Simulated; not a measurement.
# Cs⁺ in [Kr] 4d10 5s1.75 5p6 4f0.25: an all-electron calculation

What are the levels of the caesium ion Cs+, how large are its shells, and how does its energy divide?

Program: a radial shooting solver on a logarithmic mesh, Libxc functionals. Level of theory: Dirac Kohn-Sham, PBEsol, spin-unpolarised, spherical densities, finite nucleus; open shells are shared between the two j in proportion to 2j + 1. These are calculated values, not measurements, unless marked.

**1. The atom as given**

- element: caesium (Z = 55)
- charge: +1
- electrons: 54
- configuration: [Kr] 4d10 5s1.75 5p6 4f0.25
- nuclear rms radius: 4.8041 fm

In the logs a row gives level, spin channel, occupation and eigenvalue; Etot, Ekin, Encl (electron-nucleus), Eh (Hartree) and Exc are energies, all in hartree; err is the last residual, it the number of iterations.

**2. The run**

Input:

```text
Z 55
configuration [Kr] 4d10 5s1.75 5p6 4f0.25
relativity Dirac
functional pbe_sol,pbe_sol
spin unpolarised
j_filling average
nucleus finite rms 4.8041 fm
c 137.035999084
```

On the command line:

```console
$ python run_ks.py task.json out
```

The same process makes all the runs of this session.

What it wrote:

```text
1s1/2   1   2.0000       -1314.12459146
2s1/2   1   2.0000        -206.31243557
2p1/2   1   2.0000        -194.14305929
2p3/2   1   4.0000        -181.20700006
3s1/2   1   2.0000         -43.10945548
3p1/2   1   2.0000         -38.02252587
3p3/2   1   4.0000         -35.54391625
3d3/2   1   4.0000         -26.59415080
3d5/2   1   6.0000         -26.06770892
4s1/2   1   2.0000          -8.35852345
4p1/2   1   2.0000          -6.53270499
4p3/2   1   4.0000          -6.02540776
4d3/2   1   4.0000          -3.05520821
4d5/2   1   6.0000          -2.97102442
5s1/2   1   1.7500          -1.25050837
5p1/2   1   2.0000          -0.80011820
5p3/2   1   4.0000          -0.73711447
4f5/2   1   0.1071          -0.06337297
4f7/2   1   0.1429          -0.06333489
Etot -7786.421661789813
Ekin 8290.619424545832
Encl -18921.941300241775
Eh 3034.2054860638063
Exc -189.30527215767563
err 7.833243229864608e-09
it 16
```

It took 0.21 s on 1 thread of Arm Neoverse N1, shared host; peak memory 0.23 GiB.

Residual by iteration: 3.5e+00, 1.9e+00, 3.9e-01, 1.0e-01, 1.1e-02, 5.5e-04, 3.9e-04, 1.5e-04, 7.8e-05, 7.4e-06, 6.1e-06, 2.7e-07, 4.1e-08, 2.2e-08, 7.8e-09, 7.8e-09.

**3. Orbitals and density**

Radial moments (bohr):

```csv
level,occupation,energy (eV),<r>,outermost maximum (interpolated),90 % within,nodes
1s1/2,2,-35759,0.02612,0.0168,0.0470,0
2s1/2,2,-5614.0,0.1117,0.0951,0.173,1
2p1/2,2,-5282.9,0.09405,0.0727,0.154,0
2p3/2,4,-4930.9,0.09994,0.0777,0.162,0
3s1/2,2,-1173.1,0.2989,0.273,0.439,2
3p1/2,2,-1034.6,0.2888,0.259,0.434,1
3p3/2,4,-967.20,0.3006,0.270,0.451,1
3d3/2,4,-723.66,0.2714,0.219,0.426,0
3d5/2,6,-709.34,0.2752,0.222,0.431,0
4s1/2,2,-227.45,0.6948,0.643,1.00,3
4p1/2,2,-177.76,0.7206,0.657,1.05,2
4p3/2,4,-163.96,0.7483,0.681,1.09,2
4d3/2,4,-83.136,0.8306,0.716,1.26,1
4d5/2,6,-80.846,0.8410,0.725,1.27,1
5s1/2,1.75,-34.028,1.727,1.54,2.50,4
5p1/2,2,-21.772,1.983,1.72,2.91,3
5p3/2,4,-20.058,2.071,1.79,3.04,3
4f5/2,0.107143,-1.724,11.32,11.0,16.4,0
4f7/2,0.142857,-1.723,11.34,11.0,16.4,0
```

The radial density on a logarithmic grid:

```
r (bohr)  4πr²ρ (e/bohr)
 0.00127           3.434
 0.00211           7.887
 0.00349           17.05
 0.00578           33.39
 0.00957           55.61
  0.0158           71.94
  0.0262           68.14
  0.0434           66.62
  0.0718           91.41
   0.119           75.89
   0.198           75.71
   0.329           52.92
   0.544           28.73
   0.900           20.71
    1.49           6.804
    2.47           2.762
    4.08          0.1647
    6.76         0.01385
    11.2         0.02697
```

Radial Coulomb (F) and exchange (G) integrals, eV:

```
integral        shells  value
      F0  4f7/2, 4f7/2  2.154
      F2  4f7/2, 4f7/2  1.156
      F4  4f7/2, 4f7/2  0.770
      F6  4f7/2, 4f7/2  0.570
      F0  4f7/2, 4f5/2  2.156
      F2  4f7/2, 4f5/2  1.156
      F4  4f7/2, 4f5/2  0.769
      F6  4f7/2, 4f5/2  0.569
      G0  4f7/2, 4f5/2  2.156
      G2  4f7/2, 4f5/2  1.156
```

X-ray form factor f at sin θ/λ (1/Å): 0.05: 52.87, 0.15: 47.31, 0.25: 40.73, 0.4: 33.24, 0.6: 26.08, 1: 17.90, 1.5: 12.83.

**4. What came out**

```
                        quantity                   value
                    total energy      -7786.4217 hartree
exchange-correlation share of it                  2.43 %
                            −T/E                  1.0648
          highest occupied level        4f7/2, -1.723 eV
    most extended occupied level  4f7/2, <r> = 11.3 bohr
 radius at density 0.001 e/bohr³               3.98 bohr
    maxima of the radial density                       5
```

**Reading.** This is not the tabulated ground configuration, so its levels and sizes aren't those of the ground state, and no measured value stands beside it.
